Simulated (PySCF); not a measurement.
# CH8BrNSi2: core binding energies at several levels of theory, part 2 of 3

PySCF 2.14.0. Atoms count from 0. The steps go on from the part before.

### 6 Core holes by ΔSCF: PBE, X2C

Job settings and geometry (Å):

```
{"job": {"kind": "xps", "xc": "PBE"}, "charge": 0, "multiplicity": 1}
C     -0.678190     0.964156     0.573849
Si     0.646414    -0.011318     1.474869
N      1.324243    -1.202171     0.409122
Si     2.499670     1.298575     2.064511
Br     4.058423    -0.180878     2.742927
H     -0.272561     1.410797    -0.346143
H     -1.519302     0.308339     0.296332
H     -1.080076     1.766705     1.211149
H      0.063934    -0.527092     2.763378
H      0.712223    -1.874962    -0.042428
H      2.188319    -1.651421     0.698575
H      3.088176     2.063601     0.923834
H      2.270015     2.244430     3.198138
```

With the program's defaults for keys left out, this is: delta-SCF UKS PBE, pcX-2 on the ionised atom, pcseg-1 elsewhere, spin-free X2C.

The program printed:

```text
ground state, core basis on atom 0 (C), 162 functions
  cycle   1  E = -3275.60945939  |g| = 6.28e-01
  cycle   2  E = -3275.39599131  |g| = 1.10e+00
  cycle   3  E = -3275.70202997  |g| = 1.29e-01
  cycle   4  E = -3275.70603148  |g| = 5.45e-02
  cycle   5  E = -3275.70671340  |g| = 1.25e-02
  cycle   6  E = -3275.70676544  |g| = 2.44e-03
  cycle   7  E = -3275.70676634  |g| = 4.58e-04
  E(ground) = -3275.71045570 Eh
hole in C 1s of atom 0
  cycle   1  E = -3264.50367127  |g| = 1.52e+00
  cycle   2  E = -3257.70870738  |g| = 3.19e+00
  cycle   3  E = -3264.73170681  |g| = 6.33e-01
  cycle   4  E = -3264.95481860  |g| = 4.13e-01
  cycle   5  E = -3265.05529598  |g| = 1.47e-01
  cycle   6  E = -3265.06728734  |g| = 5.88e-02
  cycle   7  E = -3265.06900441  |g| = 2.00e-02
  cycle   8  E = -3265.06919695  |g| = 6.84e-03
  cycle   9  E = -3265.06922288  |g| = 8.53e-04
  cycle  10  E = -3265.06922353  |g| = 3.36e-04
  E(ion) = -3265.07289296 Eh   <S^2> = 0.7605   hole on atom = 1.000   binding energy = 289.463 eV
ground state, core basis on atom 1 (Si), 173 functions
  cycle   1  E = -3275.77734818  |g| = 2.68e-01
  cycle   2  E = -3275.77733593  |g| = 4.70e-02
  cycle   3  E = -3275.77724618  |g| = 4.19e-02
  cycle   4  E = -3275.77759517  |g| = 9.56e-03
  cycle   5  E = -3275.77761986  |g| = 2.60e-03
  cycle   6  E = -3275.77761747  |g| = 2.84e-04
  E(ground) = -3275.78142314 Eh
hole in Si 1s of atom 1
  cycle   1  E = -3206.94964248  |g| = 4.42e+00
  cycle   2  E = -3204.64554041  |g| = 2.90e+00
  cycle   3  E = -3203.36608465  |g| = 2.15e+00
  cycle   4  E = -3207.65951490  |g| = 8.72e-01
  cycle   5  E = -3207.84506773  |g| = 6.24e-01
  cycle   6  E = -3208.03884127  |g| = 1.24e-01
  cycle   7  E = -3208.04586325  |g| = 5.43e-02
  cycle   8  E = -3208.04758035  |g| = 1.51e-02
  cycle   9  E = -3208.04772601  |g| = 2.89e-03
  cycle  10  E = -3208.04773034  |g| = 4.86e-04
  E(ion) = -3208.05154539 Eh   <S^2> = 0.7514   hole on atom = 1.000   binding energy = 1843.024 eV
hole in Si 2p of atom 1
  cycle   1  E = -3271.53724286  |g| = 1.24e+00
  cycle   2  E = -3270.71952096  |g| = 1.60e+00
  cycle   3  E = -3271.76211056  |g| = 4.03e-01
  cycle   4  E = -3271.86376226  |g| = 1.65e-01
  cycle   5  E = -3271.87452492  |g| = 9.99e-02
  cycle   6  E = -3271.88032914  |g| = 1.77e-02
  cycle   7  E = -3271.88044967  |g| = 7.86e-03
  cycle   8  E = -3271.88049069  |g| = 1.28e-03
  cycle   9  E = -3271.88049208  |g| = 3.29e-04
  E(ion) = -3271.88428500 Eh   <S^2> = 0.7521   hole on atom = 1.002   binding energy = 106.047 eV
  2p3/2 = 105.813 eV   2p1/2 = 106.437 eV
ground state, core basis on atom 2 (N), 162 functions
  cycle   1  E = -3275.71994665  |g| = 9.17e-02
  cycle   2  E = -3275.71976460  |g| = 3.51e-02
  cycle   3  E = -3275.71947712  |g| = 5.11e-02
  cycle   4  E = -3275.72006371  |g| = 5.76e-03
  cycle   5  E = -3275.72007147  |g| = 5.73e-04
  cycle   6  E = -3275.72007343  |g| = 1.75e-04
  E(ground) = -3275.72376474 Eh
hole in N 1s of atom 2
  cycle   1  E = -3260.18527074  |g| = 1.88e+00
  cycle   2  E = -3255.56272649  |g| = 3.16e+00
  cycle   3  E = -3260.58851409  |g| = 6.09e-01
  cycle   4  E = -3260.76091633  |g| = 4.24e-01
  cycle   5  E = -3260.87292757  |g| = 1.37e-01
  cycle   6  E = -3260.88432449  |g| = 5.09e-02
  cycle   7  E = -3260.88609169  |g| = 1.11e-02
  cycle   8  E = -3260.88616118  |g| = 2.42e-03
  cycle   9  E = -3260.88616671  |g| = 9.76e-04
  cycle  10  E = -3260.88616806  |g| = 3.00e-04
  E(ion) = -3260.88979072 Eh   <S^2> = 0.7584   hole on atom = 1.000   binding energy = 403.653 eV
ground state, core basis on atom 3 (Si), 173 functions
  cycle   1  E = -3275.77214245  |g| = 2.66e-01
  cycle   2  E = -3275.77204733  |g| = 4.54e-02
  cycle   3  E = -3275.77157885  |g| = 5.78e-02
  cycle   4  E = -3275.77231059  |g| = 1.41e-02
  cycle   5  E = -3275.77235265  |g| = 2.57e-03
  cycle   6  E = -3275.77235643  |g| = 3.90e-04
  E(ground) = -3275.77612522 Eh
hole in Si 1s of atom 3
  cycle   1  E = -3206.92379526  |g| = 4.42e+00
  cycle   2  E = -3204.93578954  |g| = 2.83e+00
  cycle   3  E = -3202.35656773  |g| = 2.45e+00
  cycle   4  E = -3207.94097421  |g| = 3.65e-01
  cycle   5  E = -3207.95723093  |g| = 3.49e-01
  cycle   6  E = -3208.02002262  |g| = 1.01e-01
  cycle   7  E = -3208.02597431  |g| = 2.46e-02
  cycle   8  E = -3208.02634863  |g| = 8.47e-03
  cycle   9  E = -3208.02639269  |g| = 2.82e-03
  cycle  10  E = -3208.02639659  |g| = 7.28e-04
  cycle  11  E = -3208.02639981  |g| = 1.69e-04
  E(ion) = -3208.03016138 Eh   <S^2> = 0.7516   hole on atom = 1.000   binding energy = 1843.462 eV
hole in Si 2p of atom 3
  cycle   1  E = -3271.50969096  |g| = 1.23e+00
  cycle   2  E = -3269.52915596  |g| = 1.89e+00
  cycle   3  E = -3271.42239722  |g| = 8.89e-01
  cycle   4  E = -3271.83498669  |g| = 1.50e-01
  cycle   5  E = -3271.84399224  |g| = 1.34e-01
  cycle   6  E = -3271.85328264  |g| = 4.19e-02
  cycle   7  E = -3271.85432458  |g| = 9.83e-03
  cycle   8  E = -3271.85438441  |g| = 2.13e-03
  cycle   9  E = -3271.85439011  |g| = 7.40e-04
  cycle  10  E = -3271.85438960  |g| = 2.56e-04
  E(ion) = -3271.85818100 Eh   <S^2> = 0.7525   hole on atom = 1.002   binding energy = 106.613 eV
  2p3/2 = 106.318 eV   2p1/2 = 106.949 eV
```

Wall time 26 s (1 thread of Arm Neoverse V2, shared host); peak memory 0.61 GiB.

The holes in one table. −ε is the ground-state orbital energy:

```tsv
hole	stands for	environment	ΔSCF (eV; 2p as the shell's mean)	−ε (eV)	⟨S²⟩
C1s on C0	C0	methyl carbon bonded to Si	289.46	269.0	0.760
Si1s on Si1	Si1	silicon bonded to C, N, Si, H	1843.02	1783.6	0.751
Si2p on Si1	Si1	silicon bonded to C, N, Si, H	106.02	94.1	0.752
N1s on N2	N2	nitrogen bonded to Si, 2 H	403.65	380.3	0.758
Si1s on Si3	Si3	silicon bonded to Br, Si, 2 H	1843.46	1784.1	0.752
Si2p on Si3	Si3	silicon bonded to Br, Si, 2 H	106.53	94.7	0.752
```

With the spin-orbit splitting: Si1 2p3/2 105.81, 2p1/2 106.44 eV; Si3 2p3/2 106.32, 2p1/2 106.95 eV. The table gives each 2p level as the mean over the whole 2p shell (two parts 2p3/2, one part 2p1/2), which differs a little from the single hole in the log.

### 7 Core holes by ΔSCF: HF, X2C

Same as in step 6 but for these lines:

```diff
@@ -1,2 +1,2 @@
-{"job": {"kind": "xps", "xc": "PBE"}, "charge": 0, "multiplicity": 1}
+{"job": {"kind": "xps", "xc": "HF"}, "charge": 0, "multiplicity": 1}
 C     -0.678190     0.964156     0.573849
```

Level: delta-SCF UKS HF, pcX-2 on the ionised atom, pcseg-1 elsewhere, spin-free X2C.

The program printed:

```text
ground state, core basis on atom 0 (C), 162 functions
  cycle   1  E = -3272.84354800  |g| = 3.98e-01
  cycle   2  E = -3272.90198889  |g| = 1.39e-01
  cycle   3  E = -3272.90871492  |g| = 4.78e-02
  cycle   4  E = -3272.90961054  |g| = 9.80e-03
  cycle   5  E = -3272.90964358  |g| = 2.94e-03
  cycle   6  E = -3272.90964763  |g| = 6.77e-04
  cycle   7  E = -3272.90964801  |g| = 1.68e-04
  E(ground) = -3272.90964801 Eh
hole in C 1s of atom 0
  cycle   1  E = -3261.68629492  |g| = 1.49e+00
  cycle   2  E = -3262.05381104  |g| = 7.55e-01
  cycle   3  E = -3262.24140802  |g| = 9.69e-02
  cycle   4  E = -3262.24541444  |g| = 2.03e-02
  cycle   5  E = -3262.24595738  |g| = 1.32e-02
  cycle   6  E = -3262.24626199  |g| = 6.99e-03
  cycle   7  E = -3262.24637273  |g| = 2.02e-03
  cycle   8  E = -3262.24638142  |g| = 5.79e-04
  cycle   9  E = -3262.24638190  |g| = 2.03e-04
  E(ion) = -3262.24638190 Eh   <S^2> = 0.7838   hole on atom = 1.000   binding energy = 290.162 eV
ground state, core basis on atom 1 (Si), 173 functions
  cycle   1  E = -3272.98292356  |g| = 7.45e-02
  cycle   2  E = -3272.98318370  |g| = 8.00e-03
  cycle   3  E = -3272.98319738  |g| = 2.41e-03
  cycle   4  E = -3272.98319915  |g| = 7.12e-04
  cycle   5  E = -3272.98319940  |g| = 1.98e-04
  E(ground) = -3272.98319940 Eh
hole in Si 1s of atom 1
  cycle   1  E = -3204.03489577  |g| = 4.32e+00
  cycle   2  E = -3204.97028690  |g| = 1.03e+00
  cycle   3  E = -3205.09062430  |g| = 1.11e-01
  cycle   4  E = -3205.09527152  |g| = 3.05e-02
  cycle   5  E = -3205.09575284  |g| = 7.46e-03
  cycle   6  E = -3205.09580493  |g| = 3.29e-03
  cycle   7  E = -3205.09582122  |g| = 1.55e-03
  cycle   8  E = -3205.09582741  |g| = 7.34e-04
  cycle   9  E = -3205.09582889  |g| = 3.25e-04
  E(ion) = -3205.09582889 Eh   <S^2> = 0.7546   hole on atom = 1.000   binding energy = 1847.309 eV
hole in Si 2p of atom 1
  cycle   1  E = -3268.74756517  |g| = 1.21e+00
  cycle   2  E = -3269.03162853  |g| = 4.33e-01
  cycle   3  E = -3269.07664086  |g| = 4.16e-02
  cycle   4  E = -3269.07770514  |g| = 1.72e-02
  cycle   5  E = -3269.07795449  |g| = 7.02e-03
  cycle   6  E = -3269.07803171  |g| = 3.73e-03
  cycle   7  E = -3269.07806363  |g| = 1.68e-03
  cycle   8  E = -3269.07807200  |g| = 6.10e-04
  cycle   9  E = -3269.07807285  |g| = 2.32e-04
  E(ion) = -3269.07807285 Eh   <S^2> = 0.7630   hole on atom = 1.002   binding energy = 106.264 eV
  2p3/2 = 106.053 eV   2p1/2 = 106.647 eV
ground state, core basis on atom 2 (N), 162 functions
  cycle   1  E = -3272.92376810  |g| = 2.96e-02
  cycle   2  E = -3272.92385617  |g| = 4.81e-03
  cycle   3  E = -3272.92386176  |g| = 2.50e-03
  cycle   4  E = -3272.92386319  |g| = 4.35e-04
  E(ground) = -3272.92386319 Eh
hole in N 1s of atom 2
  cycle   1  E = -3257.37378609  |g| = 1.84e+00
  cycle   2  E = -3257.80292567  |g| = 9.97e-01
  cycle   3  E = -3258.06444211  |g| = 1.04e-01
  cycle   4  E = -3258.06820917  |g| = 2.06e-02
  cycle   5  E = -3258.06871154  |g| = 1.09e-02
  cycle   6  E = -3258.06890036  |g| = 4.25e-03
  cycle   7  E = -3258.06892799  |g| = 1.46e-03
  cycle   8  E = -3258.06893126  |g| = 3.97e-04
  E(ion) = -3258.06893126 Eh   <S^2> = 0.7754   hole on atom = 1.000   binding energy = 404.223 eV
ground state, core basis on atom 3 (Si), 173 functions
  cycle   1  E = -3272.97712985  |g| = 7.42e-02
  cycle   2  E = -3272.97734194  |g| = 1.06e-02
  cycle   3  E = -3272.97735977  |g| = 5.50e-03
  cycle   4  E = -3272.97736651  |g| = 6.99e-04
  cycle   5  E = -3272.97736682  |g| = 2.14e-04
  E(ground) = -3272.97736682 Eh
hole in Si 1s of atom 3
  cycle   1  E = -3204.00323211  |g| = 4.32e+00
  cycle   2  E = -3204.92371583  |g| = 1.05e+00
  cycle   3  E = -3205.06012491  |g| = 1.36e-01
  cycle   4  E = -3205.06846438  |g| = 3.85e-02
  cycle   5  E = -3205.06937563  |g| = 6.17e-03
  cycle   6  E = -3205.06943747  |g| = 2.83e-03
  cycle   7  E = -3205.06945458  |g| = 1.81e-03
  cycle   8  E = -3205.06946391  |g| = 1.00e-03
  cycle   9  E = -3205.06946810  |g| = 4.42e-04
  E(ion) = -3205.06946810 Eh   <S^2> = 0.7557   hole on atom = 1.000   binding energy = 1847.868 eV
hole in Si 2p of atom 3
  cycle   1  E = -3268.71657840  |g| = 1.21e+00
  cycle   2  E = -3268.99253777  |g| = 4.49e-01
  cycle   3  E = -3269.04774075  |g| = 5.49e-02
  cycle   4  E = -3269.04966862  |g| = 1.91e-02
  cycle   5  E = -3269.05004270  |g| = 7.65e-03
  cycle   6  E = -3269.05021406  |g| = 5.52e-03
  cycle   7  E = -3269.05025199  |g| = 3.56e-03
  cycle   8  E = -3269.05028872  |g| = 1.65e-03
  cycle   9  E = -3269.05029772  |g| = 6.24e-04
  cycle  10  E = -3269.05029876  |g| = 1.74e-04
  E(ion) = -3269.05029876 Eh   <S^2> = 0.7714   hole on atom = 1.002   binding energy = 106.861 eV
  2p3/2 = 106.640 eV   2p1/2 = 107.234 eV
```

It took 42 s on 1 thread of Arm Neoverse V2, shared host; peak memory 0.64 GiB.

Binding energies by hole, beside the orbital energy of the ground state; the difference holds orbital relaxation and, for a density functional, its self-interaction error:

```tsv
hole	stands for	environment	ΔSCF (eV; 2p as the shell's mean)	−ε (eV)	⟨S²⟩
C1s on C0	C0	methyl carbon bonded to Si	290.16	305.4	0.784
Si1s on Si1	Si1	silicon bonded to C, N, Si, H	1847.31	1876.2	0.755
Si2p on Si1	Si1	silicon bonded to C, N, Si, H	106.25	115.2	0.763
N1s on N2	N2	nitrogen bonded to Si, 2 H	404.22	423.1	0.775
Si1s on Si3	Si3	silicon bonded to Br, Si, 2 H	1847.87	1876.9	0.756
Si2p on Si3	Si3	silicon bonded to Br, Si, 2 H	106.84	115.9	0.771
```

With the spin-orbit splitting: Si1 2p3/2 106.05, 2p1/2 106.65 eV; Si3 2p3/2 106.64, 2p1/2 107.23 eV. The table gives each 2p level as the mean over the whole 2p shell (two parts 2p3/2, one part 2p1/2), which differs a little from the single hole in the log.

### 8 X-ray photoelectron lines: SCAN, X2C

Same as in step 7 but for these lines:

```diff
@@ -1,2 +1,2 @@
-{"job": {"kind": "xps", "xc": "HF"}, "charge": 0, "multiplicity": 1}
+{"job": {"kind": "xps", "basis": "pcX-1"}, "charge": 0, "multiplicity": 1}
 C     -0.678190     0.964156     0.573849
```

Level: delta-SCF UKS SCAN, pcX-1 on the ionised atom, pcseg-1 elsewhere, spin-free X2C.

The program printed:

```text
ground state, core basis on atom 0 (C), 141 functions
  cycle   1  E = -3276.33928737  |g| = 5.91e-01
  cycle   2  E = -3276.22216539  |g| = 8.89e-01
  cycle   3  E = -3276.42114197  |g| = 9.27e-02
  cycle   4  E = -3276.42325896  |g| = 3.96e-02
  cycle   5  E = -3276.42363259  |g| = 9.27e-03
  cycle   6  E = -3276.42365426  |g| = 2.25e-03
  cycle   7  E = -3276.42365318  |g| = 6.20e-04
  cycle   8  E = -3276.42365794  |g| = 1.04e-04
  E(ground) = -3276.63832258 Eh
hole in C 1s of atom 0
  cycle   1  E = -3265.18860980  |g| = 1.50e+00
  cycle   2  E = -3264.58721071  |g| = 1.73e+00
  cycle   3  E = -3265.70821458  |g| = 3.27e-01
  cycle   4  E = -3265.74691958  |g| = 1.29e-01
  cycle   5  E = -3265.75460170  |g| = 5.59e-02
  cycle   6  E = -3265.75608910  |g| = 1.19e-02
  cycle   7  E = -3265.75617552  |g| = 3.62e-03
  cycle   8  E = -3265.75618495  |g| = 2.14e-03
  cycle   9  E = -3265.75618756  |g| = 7.18e-04
  cycle  10  E = -3265.75618904  |g| = 1.94e-04
  E(ion) = -3265.96960207 Eh   <S^2> = 0.7673   hole on atom = 1.000   binding energy = 290.311 eV
ground state, core basis on atom 1 (Si), 153 functions
  cycle   1  E = -3276.52120996  |g| = 1.84e-01
  cycle   2  E = -3276.52096139  |g| = 5.48e-02
  cycle   3  E = -3276.52086726  |g| = 5.31e-02
  cycle   4  E = -3276.52164866  |g| = 6.08e-03
  cycle   5  E = -3276.52165916  |g| = 7.62e-04
  cycle   6  E = -3276.52166011  |g| = 1.94e-04
  E(ground) = -3276.69400018 Eh
hole in Si 1s of atom 1
  cycle   1  E = -3207.59008853  |g| = 4.35e+00
  cycle   2  E = -3207.55435413  |g| = 2.18e+00
  cycle   3  E = -3208.17499802  |g| = 8.44e-01
  cycle   4  E = -3208.60663523  |g| = 2.90e-01
  cycle   5  E = -3208.64784863  |g| = 1.29e-01
  cycle   6  E = -3208.65612079  |g| = 3.57e-02
  cycle   7  E = -3208.65665350  |g| = 1.20e-02
  cycle   8  E = -3208.65674386  |g| = 3.76e-03
  cycle   9  E = -3208.65675236  |g| = 7.05e-04
  cycle  10  E = -3208.65675344  |g| = 1.85e-04
  E(ion) = -3208.83737276 Eh   <S^2> = 0.7522   hole on atom = 1.000   binding energy = 1846.473 eV
hole in Si 2p of atom 1
  cycle   1  E = -3272.24866106  |g| = 1.24e+00
  cycle   2  E = -3272.01597080  |g| = 1.18e+00
  cycle   3  E = -3272.52133442  |g| = 2.98e-01
  cycle   4  E = -3272.57417470  |g| = 1.09e-01
  cycle   5  E = -3272.57880502  |g| = 5.86e-02
  cycle   6  E = -3272.58065737  |g| = 8.39e-03
  cycle   7  E = -3272.58068419  |g| = 4.32e-03
  cycle   8  E = -3272.58070196  |g| = 6.45e-04
  cycle   9  E = -3272.58070478  |g| = 1.79e-04
  E(ion) = -3272.76394910 Eh   <S^2> = 0.7519   hole on atom = 1.002   binding energy = 106.942 eV
  2p3/2 = 106.755 eV   2p1/2 = 107.376 eV
ground state, core basis on atom 2 (N), 141 functions
  cycle   1  E = -3276.42386868  |g| = 5.17e-02
  cycle   2  E = -3276.42319458  |g| = 7.41e-02
  cycle   3  E = -3276.42444190  |g| = 9.95e-03
  cycle   4  E = -3276.42446230  |g| = 3.92e-03
  cycle   5  E = -3276.42447118  |g| = 4.44e-04
  E(ground) = -3276.63716189 Eh
hole in N 1s of atom 2
  cycle   1  E = -3260.85957529  |g| = 1.85e+00
  cycle   2  E = -3259.46157084  |g| = 2.29e+00
  cycle   3  E = -3261.42964660  |g| = 4.75e-01
  cycle   4  E = -3261.52803005  |g| = 2.08e-01
  cycle   5  E = -3261.55325322  |g| = 7.63e-02
  cycle   6  E = -3261.55678320  |g| = 2.04e-02
  cycle   7  E = -3261.55709179  |g| = 5.20e-03
  cycle   8  E = -3261.55711217  |g| = 1.67e-03
  cycle   9  E = -3261.55711575  |g| = 8.94e-04
  cycle  10  E = -3261.55711257  |g| = 3.14e-04
  E(ion) = -3261.76850890 Eh   <S^2> = 0.7640   hole on atom = 1.000   binding energy = 404.597 eV
ground state, core basis on atom 3 (Si), 153 functions
  cycle   1  E = -3276.51936435  |g| = 1.83e-01
  cycle   2  E = -3276.51898961  |g| = 6.05e-02
  cycle   3  E = -3276.51851251  |g| = 7.18e-02
  cycle   4  E = -3276.51971600  |g| = 6.78e-03
  cycle   5  E = -3276.51972652  |g| = 7.15e-04
  cycle   6  E = -3276.51972218  |g| = 1.94e-04
  E(ground) = -3276.69253711 Eh
hole in Si 1s of atom 3
  cycle   1  E = -3207.56828690  |g| = 4.35e+00
  cycle   2  E = -3206.17616322  |g| = 2.46e+00
  cycle   3  E = -3204.18073328  |g| = 2.26e+00
  cycle   4  E = -3208.51584688  |g| = 4.33e-01
  cycle   5  E = -3208.52071506  |g| = 4.18e-01
  cycle   6  E = -3208.63852055  |g| = 6.01e-02
  cycle   7  E = -3208.64105419  |g| = 1.65e-02
  cycle   8  E = -3208.64122192  |g| = 4.75e-03
  cycle   9  E = -3208.64123850  |g| = 1.74e-03
  cycle  10  E = -3208.64124080  |g| = 4.11e-04
  E(ion) = -3208.81992831 Eh   <S^2> = 0.7526   hole on atom = 1.000   binding energy = 1846.908 eV
hole in Si 2p of atom 3
  cycle   1  E = -3272.22391451  |g| = 1.23e+00
  cycle   2  E = -3270.73729865  |g| = 1.63e+00
  cycle   3  E = -3272.19103481  |g| = 8.14e-01
  cycle   4  E = -3272.54132888  |g| = 1.43e-01
  cycle   5  E = -3272.55419930  |g| = 1.02e-01
  cycle   6  E = -3272.55950557  |g| = 2.85e-02
  cycle   7  E = -3272.56000235  |g| = 7.38e-03
  cycle   8  E = -3272.56002743  |g| = 1.84e-03
  cycle   9  E = -3272.56003242  |g| = 6.34e-04
  cycle  10  E = -3272.56003089  |g| = 2.54e-04
  E(ion) = -3272.74201352 Eh   <S^2> = 0.7525   hole on atom = 1.002   binding energy = 107.499 eV
  2p3/2 = 107.212 eV   2p1/2 = 107.839 eV
```

Run time: 33 s. Hardware: 1 thread of Arm Neoverse V2, shared host; peak memory 0.59 GiB.

The holes in one table. −ε is the ground-state orbital energy:

```tsv
hole	stands for	environment	ΔSCF (eV; 2p as the shell's mean)	−ε (eV)	⟨S²⟩
C1s on C0	C0	methyl carbon bonded to Si	290.31	273.4	0.767
Si1s on Si1	Si1	silicon bonded to C, N, Si, H	1846.47	1793.5	0.752
Si2p on Si1	Si1	silicon bonded to C, N, Si, H	106.96	96.4	0.752
N1s on N2	N2	nitrogen bonded to Si, 2 H	404.60	385.4	0.764
Si1s on Si3	Si3	silicon bonded to Br, Si, 2 H	1846.91	1794.1	0.753
Si2p on Si3	Si3	silicon bonded to Br, Si, 2 H	107.42	96.9	0.752
```

With the spin-orbit splitting: Si1 2p3/2 106.75, 2p1/2 107.38 eV; Si3 2p3/2 107.21, 2p1/2 107.84 eV. The table gives each 2p level as the mean over the whole 2p shell (two parts 2p3/2, one part 2p1/2), which differs a little from the single hole in the log.

(Part 2 of 3 ends here.)
